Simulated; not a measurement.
# SrIr2: the cost of one run

Computed with an electronic-structure code (DFT PBE, scalar-relativistic, plane waves, PAW, unless a step's input says otherwise).

**1. The system as given**

It takes space group P6/mmm (No. 191, hexagonal). The conventional cell has a = 4.572 Å, b = 4.572 Å, c = 3.216 Å, α = 90.00°, β = 90.00°, γ = 120.00°. Around Sr (site symmetry 6/mmm) lie 12 Ir at 3.09 Å and 2 Sr at 3.22 Å. Ir (site symmetry -6m2) has 3 Ir at 2.64 Å as nearest neighbours.

Structure file:

```
CELL_PARAMETERS angstrom
4.57197 0.00000 0.00000
-2.28599 3.95944 0.00000
0.00000 0.00000 3.21576
ATOMIC_POSITIONS crystal
Sr 0.00000 0.00000 0.00000
Ir 0.33333 0.66667 0.50000
Ir 0.66667 0.33333 0.50000
```

This is candidate A: TbCd2 type (P6/mmm, No. 191).

(A quick probe on a coarse mesh, which set the mesh and smearing, is not shown.)

**3. Rough relaxation on the coarse mesh (candidate A)**

Contents of input.yaml:

```yaml
crystal:
  lattice:
    - [4.5719713643, 0.0, 0.0]
    - [-2.2859856822, 3.9594433469, 0.0]
    - [0.0, 0.0, 3.2157609827]
  atoms:
    - { symbol: Sr, position: [0.0, 0.0, 0.0] }
    - { symbol: Ir, position: [0.3333333333, 0.6666666667, 0.5] }
    - { symbol: Ir, position: [0.6666666667, 0.3333333333, 0.5] }
basis:
  ecutwfc: 420
kpoints:
  mp_grid: { grid: [6, 6, 6] }
hamiltonian:
  xc: pbe
scf:
  occupations: { method: gaussian, width: 0.1 }
  lower_state_search: "off"
output:
  forces: true
  stress: true
  eigenvalues: true
relax:
  adjacent_minimum: "off"
  f_tol: 0.04
  max_steps: 70
  cell: { stress_tol: 0.4 }
```

On the command line:

```sh
$ dft run input.yaml --threads 1 --pin off --max-ram 2560MiB --backend cpu --events-out ev --progress --plain --runs-dir out
```

Q: Estimate wall time and peak memory on 1 thread of Intel Xeon Platinum 8259CL at 2.50GHz (Skylake/Cascade Lake), shared host.

About 69 s, with a peak of 0.42 GiB.
